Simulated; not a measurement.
# BeZn2Se3: the cost of one run

Program: an electronic-structure code. Level of theory: DFT PBE, scalar-relativistic, plane waves, PAW. These are calculated values, not measurements.

1 further run of the same task is left out (set aside as unsound or not needed). Runs told in other sessions of the task aren't counted.

## Step 1: The structure to begin with

The structure is trigonal, space group P31m (No. 157). The conventional cell has a = 6.773 Å, b = 6.773 Å, c = 6.447 Å, α = 90.00°, β = 90.00°, γ = 120.00°. Be (site symmetry 3) has 4 Se at 2.25 to 2.30 Å in its first shell of neighbours. Zn (site symmetry m) has 4 Se at 2.44 to 2.47 Å in its first shell of neighbours. Zn (site symmetry 3m) is surrounded by 4 Se at 2.47 to 2.53 Å. Around Se (site symmetry m) lie 2 Be at 2.30 Å and 2 Zn at 2.47 to 2.53 Å. Se (site symmetry 3) has 1 Be at 2.25 Å and 3 Zn at 2.44 Å in its first shell of neighbours. Se (site symmetry 3m) is surrounded by 4 Zn at 2.44 to 2.47 Å.

Structure file:

```
CELL_PARAMETERS angstrom
6.77294 0.00000 0.00000
-3.38647 5.86554 0.00000
0.00000 0.00000 6.44660
ATOMIC_POSITIONS crystal
Be 0.66667 0.33333 0.49962
Be 0.33333 0.66667 0.49962
Zn 0.34155 0.34155 0.00333
Zn 0.00000 0.65845 0.00333
Zn 0.65845 0.00000 0.00333
Zn 0.00000 0.00000 0.49944
Se 0.35783 0.35783 0.38679
Se 0.00000 0.64217 0.38679
Se 0.64217 0.00000 0.38679
Se 0.66667 0.33333 0.84885
Se 0.33333 0.66667 0.84885
Se 0.00000 0.00000 0.88329
```

It is the end of an earlier relaxation with the same method, from a generated guess; it is a trial structure. At a tolerance of 0.02 Å it has space group P31m (No. 157); it has 21.34 Å³/atom, an uncorrected energy of -0.71 eV/atom over the elements.

## Step 2: Electronic structure at the relaxed geometry

Input file input.yaml:

```yaml
crystal:
  lattice:
    - [6.772940294, 0.0, 0.0]
    - [-3.386470147, 5.8655383529, 0.0]
    - [0.0, 0.0, 6.4466020871]
  atoms:
    - { symbol: Be, position: [0.6666666667, 0.3333333333, 0.4996153978] }
    - { symbol: Be, position: [0.3333333333, 0.6666666667, 0.4996153978] }
    - { symbol: Zn, position: [0.3415493911, 0.3415493911, 0.0033280155] }
    - { symbol: Zn, position: [0.0, 0.6584506089, 0.0033280155] }
    - { symbol: Zn, position: [0.6584506089, 0.0, 0.0033280155] }
    - { symbol: Zn, position: [0.0, 0.0, 0.4994364797] }
    - { symbol: Se, position: [0.3578342594, 0.3578342594, 0.3867859026] }
    - { symbol: Se, position: [0.0, 0.6421657406, 0.3867859026] }
    - { symbol: Se, position: [0.6421657406, 0.0, 0.3867859026] }
    - { symbol: Se, position: [0.6666666667, 0.3333333333, 0.8488517487] }
    - { symbol: Se, position: [0.3333333333, 0.6666666667, 0.8488517487] }
    - { symbol: Se, position: [0.0, 0.0, 0.8832874723] }
basis:
  ecutwfc: 420
kpoints:
  mp_grid: { grid: [6, 6, 4] }
  band_path:
    path:
      - [[0.0, 0.0, 0.0], [0.5, 0.0, 0.0], [0.33333333, 0.33333333, 0.0], [0.0, 0.0, 0.0], [0.0, 0.0, 0.5], [0.5, 0.0, 0.5], [0.33333333, 0.33333333, 0.5], [0.0, 0.0, 0.5]]
      - [[0.5, 0.0, 0.5], [0.5, 0.0, 0.0]]
      - [[0.33333333, 0.33333333, 0.5], [0.33333333, 0.33333333, 0.0], [0.33333333, 0.33333333, -0.5]]
    npoints: 10
hamiltonian:
  xc: pbe
scf:
  occupations: { method: gaussian, width: 0.02 }
  n_extra_bands: 30
output:
  forces: true
  stress: true
  eigenvalues: true
  populations: true
  dos: { projected: true, de: 0.02, nscf_kmesh: { grid: [9, 9, 6] } }
  bader: false
  write_density: true
  write_potential: true
  elf: true
  volumetric_format: npy
```

Run with:

```
$ dft run input.yaml --threads 1 --pin off --max-ram 2560MiB --backend cpu --events-out ev --progress --plain --runs-dir out
```

What time and memory should one allow on 1 thread of Intel Xeon at 2.50GHz (Skylake/Cascade Lake), shared host?

About 10 min, with a peak of 1.6 GiB.
